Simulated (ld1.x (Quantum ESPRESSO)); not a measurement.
# How the radius of the local potential shapes a PAW potential for Ac

Aim: generate and test one potential in full, then change the radius of the local potential and see what happens to hardness, ghosts and transferability.

Method: ld1.x (Quantum ESPRESSO) 7.5, PBEsol, scalar-relativistic.

**1. The design**

The settings as typed:

```
element                 : actinium (Ac, Z = 89)
type                    : PAW
frozen core             : [Xe] 4f14 5d10
valence charge          : 11
reference configuration : 5f0 6s2 6p6 6d1 7s1.75 7p0.25
partial waves           : 6s (bound): rcut 2.50, rcutus 2.65 bohr; 7s (bound): rcut 2.50, rcutus 2.65 bohr; 6p (bound): rcut 2.55, rcutus 3.20 bohr; 7p (bound): rcut 2.55, rcutus 3.20 bohr; 6d (bound): rcut 3.55, rcutus 4.55 bohr; 6d channel at 3.1 Ry: rcut 3.55, rcutus 4.55 bohr; 5f (bound, empty): rcut 1.85, rcutus 2.05 bohr; 5f channel at 0.4 Ry: rcut 1.85, rcutus 2.05 bohr
local potential         : all-electron potential smoothed inside 2.85 bohr (lloc = -1)
core correction         : Bessel-smoothed model core, default radius (core density twice the valence density)
augmentation charge     : BESSEL, radius 1.95 bohr
```

The nodes and maxima of the atom's own shells, from an earlier all-electron run, set the scale for the radii.

All-electron outer shells of the reference configuration (PBEsol, scalar-relativistic, ld1.x):

```json
{"shell": "5p", "level (eV)": "-175.41", "outermost node (bohr)": "0.43", "outermost maximum (bohr)": "0.75"}
{"shell": "5d", "level (eV)": "-80.44", "outermost node (bohr)": "0.45", "outermost maximum (bohr)": "0.86"}
{"shell": "6s", "level (eV)": "-40.99", "outermost node (bohr)": "0.83", "outermost maximum (bohr)": "1.45"}
{"shell": "6p", "level (eV)": "-20.47", "outermost node (bohr)": "0.95", "outermost maximum (bohr)": "1.75"}
{"shell": "7s", "level (eV)": "-4.18", "outermost node (bohr)": "1.90", "outermost maximum (bohr)": "3.71"}
{"shell": "6d", "level (eV)": "-2.52", "outermost node (bohr)": "1.17", "outermost maximum (bohr)": "2.65"}
{"shell": "7p", "level (eV)": "-1.33", "outermost node (bohr)": "2.40", "outermost maximum (bohr)": "5.20"}
{"shell": "5f", "level (eV)": "-0.31", "outermost node (bohr)": "0.47", "outermost maximum (bohr)": "1.27"}
```

**2. The first potential**

The input, Ac.in:

```
 &input
   title='Ac', zed=89., rel=1, dft='PBESOL', iswitch=3,
   config='[Rn] 5f0 6d1 7s1.75 7p0.25',
   nld=4, rlderiv=4.95, eminld=-5.0, emaxld=5.0, deld=0.02
 /
 &inputp
   pseudotype=3, lpaw=.true., tm=.true., lloc=-1, rcloc=2.85,
   nlcc=.true., new_core_ps=.true.,
   which_augfun='BESSEL', rmatch_augfun=1.95,
   file_pseudopw='Ac.UPF', file_wfcaegen='ae.wfc', file_wfcncgen='nc.wfc', file_beta='beta', file_chi='chi', file_wfcusgen='us.wfc'
 /
8
6S  1  0   2.00   0.00  2.50  2.65  0.0
7S  2  0   1.75   0.00  2.50  2.65  0.0
6P  2  1   6.00   0.00  2.55  3.20  0.0
7P  3  1   0.25   0.00  2.55  3.20  0.0
6D  3  2   1.00   0.00  3.55  4.55  0.0
6D  3  2   0.00   3.10  3.55  4.55  0.0
5F  4  3   0.00   0.00  1.85  2.05  0.0
5F  4  3   0.00   0.40  1.85  2.05  0.0
 &test
   configts(1)='5f0 6s2 6p6 6d1 7s1.75 7p0.25'
 /
```

Launch:

```sh
$ ld1.x < Ac.in > Ac.out
```

What the program wrote to Ac.out (without the banner and most projector matrices):

```text
     Program LD1 v.7.5
     --------------------------- All-electron run ----------------------------

     Ac
     scalar relativistic calculation

     atomic number is 89.00
     dft =PBESOL   lsd =0 sic =0 latt =0  beta=0.20 tr2=1.0E-14
     Exchange-correlation= PBESOL
                           (   1   4  10   8   0   0   0)
     mesh =1289 r(mesh) = 100.62127 a.u. xmin = -7.00 dx = 0.01250
     1 Ry =  13.60569312 eV, c = 137.03599908

     n l     nl                  e(Ry)          e(Ha)          e(eV)
     1 0     1S 1( 2.00)     -7870.9624     -3935.4812   -107089.8988
     2 0     2S 1( 2.00)     -1453.0745      -726.5373    -19770.0860
     2 1     2P 1( 6.00)     -1219.7645      -609.8823    -16595.7421
     3 0     3S 1( 2.00)      -362.3552      -181.1776     -4930.0935
     3 1     3P 1( 6.00)      -297.0537      -148.5268     -4041.6213
     4 0     4S 1( 2.00)       -90.0256       -45.0128     -1224.8606
     4 1     4P 1( 6.00)       -68.6768       -34.3384      -934.3951
     3 2     3D 1(10.00)      -237.6327      -118.8163     -3233.1575
     5 0     5S 1( 2.00)       -19.3375        -9.6688      -263.1007
     5 1     5P 1( 6.00)       -12.8921        -6.4461      -175.4062
     4 2     4D 1(10.00)       -46.2582       -23.1291      -629.3751
     6 0     6S 1( 2.00)        -3.0127        -1.5063       -40.9894
     5 2     5D 1(10.00)        -5.9125        -2.9563       -80.4438
     4 3     4F 1(14.00)       -22.1330       -11.0665      -301.1344
     6 1     6P 1( 6.00)        -1.5047        -0.7524       -20.4730
     5 3     5F 1( 0.00)        -0.0225        -0.0113        -0.3068
     6 2     6D 1( 1.00)        -0.1851        -0.0926        -2.5188
     7 0     7S 1( 1.75)        -0.3069        -0.1535        -4.1762
     7 1     7P 1( 0.25)        -0.0979        -0.0490        -1.3324

     final scf error:  3.1E-15 reached in  31 iterations

     Etot =  -51394.836472 Ry,  -25697.418236 Ha, -699262.373143 eV

     Ekin =   59714.067042 Ry,   29857.033521 Ha,  812451.271301 eV
     Encl = -129499.909983 Ry,  -64749.954992 Ha,-1761936.034687 eV
     Eh   =   19267.778709 Ry,    9633.889354 Ha,  262151.484275 eV
     Exc  =    -876.772240 Ry,    -438.386120 Ha,  -11929.094033 eV

     normalization and overlap integrals

     s(1S/1S) =  1.000000  <r> =   0.0143  <r2> =    0.0003  r(max) =   0.0086
     s(2S/2S) =  1.000000  <r> =   0.0602  <r2> =    0.0043  r(max) =   0.0510
     s(2P/2P) =  1.000000  <r> =   0.0556  <r2> =    0.0038  r(max) =   0.0428
     s(3S/3S) =  1.000000  <r> =   0.1552  <r2> =    0.0276  r(max) =   0.1439
     s(3P/3P) =  1.000000  <r> =   0.1588  <r2> =    0.0293  r(max) =   0.1457
     s(4S/4S) =  1.000000  <r> =   0.3377  <r2> =    0.1286  r(max) =   0.3203
     s(4P/4P) =  1.000000  <r> =   0.3626  <r2> =    0.1493  r(max) =   0.3409
     s(3D/3D) =  1.000000  <r> =   0.1442  <r2> =    0.0243  r(max) =   0.1193
     s(5S/5S) =  1.000000  <r> =   0.7138  <r2> =    0.5694  r(max) =   0.6696
     s(5P/5P) =  1.000000  <r> =   0.8047  <r2> =    0.7268  r(max) =   0.7493
     s(4D/4D) =  1.000000  <r> =   0.3774  <r2> =    0.1640  r(max) =   0.3452
     s(6S/6S) =  1.000000  <r> =   1.5982  <r2> =    2.8533  r(max) =   1.4533
     s(5D/5D) =  1.000000  <r> =   0.9609  <r2> =    1.0501  r(max) =   0.8597
     s(4F/4F) =  1.000000  <r> =   0.3788  <r2> =    0.1688  r(max) =   0.3009
     s(6P/6P) =  1.000000  <r> =   1.9738  <r2> =    4.3872  r(max) =   1.7531
     s(5F/5F) =  1.000001  <r> =   2.1566  <r2> =    6.8036  r(max) =   1.2666
     s(6D/6D) =  1.000000  <r> =   3.5057  <r2> =   14.6225  r(max) =   2.6482
     s(7S/7S) =  1.000000  <r> =   4.2981  <r2> =   20.8186  r(max) =   3.7112
     s(7P/7P) =  1.000000  <r> =   6.2040  <r2> =   44.0257  r(max) =   5.2011

     ------------------------ End of All-electron run ------------------------

     --------------------- Generating PAW atomic setup --------------------

      Generating local potential from pseudized AE potential:
      Matching radius rcloc =   2.8500

      Local pseudo, rcloc= 2.819 Estimated cut-off energy=     3.15 Ry

      Computing core charge for nlcc:

       r > 1.30 : true rho core
      Core charge pseudized with two Bessel functions
      Integrated core pseudo-charge :  24.30
      Wfc-us  6S rcutus= 2.681  Estimated cut-off energy=     7.87 Ry
      Wfc-us  7S rcutus= 2.681  Estimated cut-off energy=    15.89 Ry
      Wfc-us  6P rcutus= 3.194  Estimated cut-off energy=     8.48 Ry
      Wfc-us  7P rcutus= 3.194  Estimated cut-off energy=    15.72 Ry
      Wfc-us  6D rcutus= 4.533  Estimated cut-off energy=     5.69 Ry
      Wfc-us  6D rcutus= 4.533  Estimated cut-off energy=     9.77 Ry
      Wfc-us  5F rcutus= 2.037  Estimated cut-off energy=    37.67 Ry
      Wfc-us  5F rcutus= 2.037  Estimated cut-off energy=    40.04 Ry

     Required augmentation: BESSEL   radius:    1.950000
     Suggested rho cutoff for augmentation:  40.17 Ry

     Estimated PAW energy = -924.594960 Ryd

     The PAW screened D coefficients
     3.53854     2.36454     0.00000     0.00000     0.00000     0.00000
     0.00000     0.00000
     2.36454     1.24932     0.00000     0.00000     0.00000     0.00000
     0.00000     0.00000
     0.00000     0.00000     0.14405     0.62442     0.00000     0.00000
     0.00000     0.00000
     0.00000     0.00000     0.62442     0.32845     0.00000     0.00000
     0.00000     0.00000
     0.00000     0.00000     0.00000     0.00000    -0.03459     0.06186
     0.00000     0.00000
     0.00000     0.00000     0.00000     0.00000     0.06186     0.39771
     0.00000     0.00000
     0.00000     0.00000     0.00000     0.00000     0.00000     0.00000
    -1.30987    -0.83794
     0.00000     0.00000     0.00000     0.00000     0.00000     0.00000
    -0.83794    -0.53286

     The PAW descreened D coefficients (US)
     0.03257    -0.37330     0.00000     0.00000     0.00000     0.00000
     0.00000     0.00000
    -0.37330    -0.57552     0.00000     0.00000     0.00000     0.00000
     0.00000     0.00000
     0.00000     0.00000     1.02247    -0.55085     0.00000     0.00000
     0.00000     0.00000
     0.00000     0.00000    -0.55085    -0.82405     0.00000     0.00000
     0.00000     0.00000
     0.00000     0.00000     0.00000     0.00000     1.62783     0.94886
     0.00000     0.00000
     0.00000     0.00000     0.00000     0.00000     0.94886     0.96388
     0.00000     0.00000
     0.00000     0.00000     0.00000     0.00000     0.00000     0.00000
     0.31237     0.31117
     0.00000     0.00000     0.00000     0.00000     0.00000     0.00000
     0.31117     0.28196

     ------------------- End of pseudopotential generation -------------------

     [... the all-electron block is printed once more ...]


     Computing logarithmic derivative in   4.97852
     Computing logarithmic derivative in   4.97852
     Computing the partial wave expansion
     R is outside the sphere for l=    0 j= 0.00
     R is outside the sphere for l=    0 j= 0.00
     R is outside the sphere for l=    1 j= 0.00
     R is outside the sphere for l=    1 j= 0.00
     R is outside the sphere for l=    2 j= 0.00
     R is outside the sphere for l=    2 j= 0.00
     R is outside the sphere for l=    3 j= 0.00
     R is outside the sphere for l=    3 j= 0.00

     ---------------------- Testing the pseudopotential ----------------------

     Ac
     scalar relativistic calculation

     atomic number is 89.00   valence charge is 11.00
     dft = SLA  PW   PSX  PSC   lsd =0 sic =0 latt =0  beta=0.20 tr2=1.0E-14
     mesh =1289 r(mesh) = 100.62127 xmin = -7.00 dx = 0.01250

     n l     nl             e AE (Ry)        e PS (Ry)    De AE-PS (Ry)
     4 3     5F   1( 0.00)       -0.02255       -0.02251       -0.00003
     1 0     6S   1( 2.00)       -3.01266       -3.01262       -0.00004
     2 1     6P   1( 6.00)       -1.50474       -1.50471       -0.00003
     3 2     6D   1( 1.00)       -0.18513       -0.18513       -0.00001
     2 0     7S   1( 1.75)       -0.30695       -0.30694       -0.00001
     3 1     7P   1( 0.25)       -0.09793       -0.09793       -0.00000

     eps = 5.1E-15  iter =  7

     Etot =  -51394.836472 Ry,  -25697.418236 Ha, -699262.373143 eV
     Etotps =  -924.594956 Ry,    -462.297478 Ha,  -12579.755231 eV

     Ekin =     122.488338 Ry,      61.244169 Ha,    1666.538732 eV
     Encl =    -216.042652 Ry,    -108.021326 Ha,   -2939.410021 eV
     Ehrt =      45.731771 Ry,      22.865885 Ha,     622.212436 eV
     Ecxc =    -876.772412 Ry,    -438.386206 Ha,  -11929.096378 eV
     (Ecc =     -59.508674 Ry,     -29.754337 Ha,    -809.656762 eV)

     ---------------------- End of pseudopotential test ----------------------
```

Wall time 4.9 s (1 thread, shared host). (Generation and the later configuration tests together.)

Partial waves on a coarse radial grid (AE all-electron, PS pseudo):

```csv
r (bohr),5f AE,5f PS
0.228,-0.3199,0.0023
0.455,-0.0389,0.0320
0.682,0.3836,0.1299
0.910,0.6237,0.3025
1.138,0.7109,0.4955
1.365,0.7150,0.6299
1.592,0.6801,0.6662
1.820,0.6285,0.6291
2.047,0.5720,0.5720
2.275,0.5164,0.5164
2.502,0.4649,0.4649
2.730,0.4183,0.4183
2.958,0.3771,0.3771
3.185,0.3413,0.3413
3.412,0.3101,0.3101
3.640,0.2827,0.2827
3.868,0.2586,0.2586
4.095,0.2375,0.2375
4.322,0.2187,0.2187
4.550,0.2017,0.2017
4.778,0.1865,0.1865
5.005,0.1727,0.1727
5.232,0.1601,0.1601
5.460,0.1486,0.1486
5.688,0.1379,0.1379
5.915,0.1282,0.1282
```

**3. Transferability test**

The input, Ac.test.in:

```
 &input
   title='Ac', zed=89., rel=1, dft='PBESOL', iswitch=2,
   config='[Rn] 5f0 6d1 7s1.75 7p0.25'
 /
 &test
   file_pseudo='Ac.UPF', nconf=8,
   configts(1)='5f0 6s2 6p6 6d1 7s1.75 7p0.25',
   configts(2)='5f0 6s2 6p6 6d1 7s2 7p0',
   configts(3)='5f0 6s2 6p6 6d1 7s1 7p0',
   configts(4)='5f0 6s2 6p6 6d1 7s0 7p0',
   configts(5)='5f0 6s1 6p6 6d1 7s2 7p0',
   configts(6)='5f0 6s2 6p6 6d1 7s0 7p1',
   configts(7)='5f0 6s2 6p5 6d1 7s2 7p0',
   configts(8)='5f1 6s2 6p6 6d0 7s2 7p0'
 /
```

Launch:

```sh
$ ld1.x < Ac.test.in > Ac.test.out
```

Ac.test.out, the pseudopotential blocks:

```text
     ---------------------- Testing the pseudopotential ----------------------

     Ac
     scalar relativistic calculation

     atomic number is 89.00   valence charge is 11.00
     dft =SLA  PW   PSX  PSC   lsd =0 sic =0 latt =0  beta=0.20 tr2=1.0E-14
     mesh =1289 r(mesh) = 100.62127 xmin = -7.00 dx = 0.01250

     n l     nl             e AE (Ry)        e PS (Ry)    De AE-PS (Ry)
     4 3     5F   1( 0.00)       -0.02255       -0.02251       -0.00003
     1 0     6S   1( 2.00)       -3.01266       -3.01262       -0.00004
     2 1     6P   1( 6.00)       -1.50474       -1.50471       -0.00003
     3 2     6D   1( 1.00)       -0.18513       -0.18513       -0.00001
     2 0     7S   1( 1.75)       -0.30695       -0.30694       -0.00001
     3 1     7P   1( 0.25)       -0.09793       -0.09793       -0.00000

     eps = 4.5E-15  iter =  7

     Etot =  -51394.836472 Ry,  -25697.418236 Ha, -699262.373144 eV
     Etotps =  -924.594956 Ry,    -462.297478 Ha,  -12579.755230 eV

     Ekin =     122.488337 Ry,      61.244168 Ha,    1666.538722 eV
     Encl =    -216.042651 Ry,    -108.021325 Ha,   -2939.410010 eV
     Ehrt =      45.731770 Ry,      22.865885 Ha,     622.212435 eV
     Ecxc =    -876.772412 Ry,    -438.386206 Ha,  -11929.096378 eV
     (Ecc =     -59.508674 Ry,     -29.754337 Ha,    -809.656762 eV)

     ---------------------- End of pseudopotential test ----------------------

     ---------------------- Testing the pseudopotential ----------------------

     Ac
     scalar relativistic calculation

     atomic number is 89.00   valence charge is 11.00
     dft =SLA  PW   PSX  PSC   lsd =0 sic =0 latt =0  beta=0.20 tr2=1.0E-14
     mesh =1289 r(mesh) = 100.62127 xmin = -7.00 dx = 0.01250

     n l     nl             e AE (Ry)        e PS (Ry)    De AE-PS (Ry)
     4 3     5F   1( 0.00)        0.00039        0.00051       -0.00012
     1 0     6S   1( 2.00)       -2.98754       -2.98779        0.00025
     2 1     6P   1( 6.00)       -1.48021       -1.48023        0.00002
     3 2     6D   1( 1.00)       -0.16682       -0.16668       -0.00014
     2 0     7S   1( 2.00)       -0.29209       -0.29211        0.00002
     3 1     7P   1( 0.00)       -0.08558       -0.08548       -0.00010

     eps = 1.7E-15  iter = 16

     Etot =  -51394.888394 Ry,  -25697.444197 Ha, -699263.079575 eV
     Etotps =  -924.646899 Ry,    -462.323449 Ha,  -12580.461951 eV
     dEtot_ae =      -0.051922 Ry
     dEtot_ps =      -0.051943 Ry,   Delta E=       0.000021 Ry

     Ekin =     122.480416 Ry,      61.240208 Ha,    1666.430954 eV
     Encl =    -216.316381 Ry,    -108.158190 Ha,   -2943.134297 eV
     Ehrt =      45.984469 Ry,      22.992234 Ha,     625.650572 eV
     Ecxc =    -876.795403 Ry,    -438.397701 Ha,  -11929.409181 eV
     (Ecc =     -59.508674 Ry,     -29.754337 Ha,    -809.656762 eV)

     ---------------------- End of pseudopotential test ----------------------

     ---------------------- Testing the pseudopotential ----------------------

     Ac
     scalar relativistic calculation

     atomic number is 89.00   valence charge is 11.00
     dft =SLA  PW   PSX  PSC   lsd =0 sic =0 latt =0  beta=0.20 tr2=1.0E-14
     mesh =1289 r(mesh) = 100.62127 xmin = -7.00 dx = 0.01250

     n l     nl             e AE (Ry)        e PS (Ry)    De AE-PS (Ry)
     4 3     5F   1( 0.00)       -0.41453       -0.41426       -0.00026
     1 0     6S   1( 2.00)       -3.41395       -3.41369       -0.00025
     2 1     6P   1( 6.00)       -1.90424       -1.90433        0.00009
     3 2     6D   1( 1.00)       -0.54948       -0.54997        0.00049
     2 0     7S   1( 1.00)       -0.64006       -0.64014        0.00008
     3 1     7P   1( 0.00)       -0.37594       -0.37608        0.00013

     eps = 1.1E-16  iter = 14

     Etot =  -51394.425553 Ry,  -25697.212776 Ha, -699256.782301 eV
     Etotps =  -924.183885 Ry,    -462.091943 Ha,  -12574.162334 eV
     dEtot_ae =       0.410919 Ry
     dEtot_ps =       0.411070 Ry,   Delta E=      -0.000151 Ry

     Ekin =     122.089597 Ry,      61.044798 Ha,    1661.113585 eV
     Encl =    -211.359892 Ry,    -105.679946 Ha,   -2875.697835 eV
     Ehrt =      41.595137 Ry,      20.797568 Ha,     565.930668 eV
     Ecxc =    -876.508726 Ry,    -438.254363 Ha,  -11925.508751 eV
     (Ecc =     -59.508674 Ry,     -29.754337 Ha,    -809.656762 eV)

     ---------------------- End of pseudopotential test ----------------------

     ---------------------- Testing the pseudopotential ----------------------

     Ac
     scalar relativistic calculation

     atomic number is 89.00   valence charge is 11.00
     dft =SLA  PW   PSX  PSC   lsd =0 sic =0 latt =0  beta=0.20 tr2=1.0E-14
     mesh =1289 r(mesh) = 100.62127 xmin = -7.00 dx = 0.01250

     n l     nl             e AE (Ry)        e PS (Ry)    De AE-PS (Ry)
     4 3     5F   1( 0.00)       -0.89388       -0.89275       -0.00112
     1 0     6S   1( 2.00)       -3.90649       -3.90557       -0.00091
     2 1     6P   1( 6.00)       -2.39010       -2.39026        0.00016
     3 2     6D   1( 1.00)       -0.97990       -0.98049        0.00059
     2 0     7S   1( 0.00)       -1.01660       -1.01692        0.00032
     3 1     7P   1( 0.00)       -0.69726       -0.69752        0.00026

     eps = 7.3E-15  iter = 14

     Etot =  -51393.599605 Ry,  -25696.799803 Ha, -699245.544716 eV
     Etotps =  -923.357660 Ry,    -461.678830 Ha,  -12562.920967 eV
     dEtot_ae =       1.236867 Ry
     dEtot_ps =       1.237296 Ry,   Delta E=      -0.000429 Ry

     Ekin =     121.315409 Ry,      60.657705 Ha,    1650.580228 eV
     Encl =    -205.454374 Ry,    -102.727187 Ha,   -2795.349164 eV
     Ehrt =      36.984105 Ry,      18.492053 Ha,     503.194383 eV
     Ecxc =    -876.202800 Ry,    -438.101400 Ha,  -11921.346414 eV
     (Ecc =     -59.508674 Ry,     -29.754337 Ha,    -809.656762 eV)

     ---------------------- End of pseudopotential test ----------------------
```

4 tests gave no usable energy difference (5f0 6s1 6p6 6d1 7s2 7p0; 5f0 6s2 6p6 6d1 7s0 7p1; 5f0 6s2 6p5 6d1 7s2 7p0; 5f1 6s2 6p6 6d0 7s2 7p0); the test run stopped with "negative rho".

Energies count from the reference configuration 5f0 6s2 6p6 6d1 7s1.75 7p0.25; the error is all-electron less pseudo. The frozen-core shift comes from a second all-electron run, not shown, with the core orbitals held at their reference shape; it is that run's ΔE less the relaxed one.

```tsv
valence configuration	charge	ΔE all-electron (eV)	error AE − PS (meV)	frozen-core shift (meV)
5f0 6s2 6p6 6d1 7s2 7p0	0	-0.706	+0.3	-0.1
5f0 6s2 6p6 6d1 7s1 7p0	+1	5.591	-2.1	+1.5
5f0 6s2 6p6 6d1 7s0 7p0	+2	16.828	-5.8	+4.4
```

**4. Logarithmic derivatives**

Taken from the files of the generation run. The phase is arctan(r·u′/u) with u = r·R, unwrapped, with energies in Ry. A pole is an energy at which the radial function vanishes at the test radius. The pseudo phase is shifted by a multiple of π to meet the all-electron one at the reference energy. Levels narrower than the energy grid can be missing from the poles. Left out: p, where the overlap operator is not positive , so their phases aren't trusted. The last column is the largest difference on the grid between −1 and +1 Ry.

```tsv
channel	radius (bohr)	reference (Ry)	poles AE	poles PS	window around the reference with phases within 0.05 rad (Ry)	largest difference near zero (rad)
s	4.98	-0.31	0.06, 2.46	0.06, 2.48	below 3.8	0.009
d	4.98	-0.19	-0.04, 1.77, 4.73	-0.04, 1.78, 4.58	below 0.5	0.175
f	4.98	-0.02	0.01, 1.33, 3.57	0.01, 1.33, 3.60	below 2.3	0.000
```

Phases (rad) along the scan:

```csv
E (Ry),d AE,d PS,f AE,f PS
-5.00,1.480,1.480,1.482,1.482
-4.48,1.475,1.475,1.478,1.478
-3.96,1.468,1.468,1.472,1.472
-3.44,1.460,1.461,1.465,1.465
-2.92,1.451,1.451,1.456,1.456
-2.40,1.438,1.438,1.445,1.445
-1.88,1.419,1.419,1.430,1.430
-1.36,1.389,1.389,1.408,1.408
-0.84,1.325,1.326,1.371,1.371
-0.32,0.805,0.810,1.278,1.278
0.20,-1.782,-1.775,-1.950,-1.950
0.72,-3.141,-2.967,-4.121,-4.121
1.24,-4.560,-4.549,-4.680,-4.680
1.76,-4.711,-4.709,-4.849,-4.848
2.28,-4.808,-4.808,-5.833,-5.797
2.80,-5.034,-5.034,-7.690,-7.685
3.32,-7.396,-7.398,-7.820,-7.817
3.84,-7.744,-7.748,-7.887,-7.882
4.36,-7.821,-7.830,-7.968,-7.955
4.88,-7.866,-7.889,-8.335,-8.187
```

**5. Cutoff and ghost test in a Bessel basis**

This step uses the generator's waves and projectors in a separate script. Basis: spherical Bessel functions vanishing at 20 bohr, q² up to the cutoff; potential fixed at the reference.

No cutoffs are read. The overlap operator is not positive in p (lowest eigenvalue -0.095), so the test is not defined there. The ghost test is not conclusive.

[end of part 1 of 2]
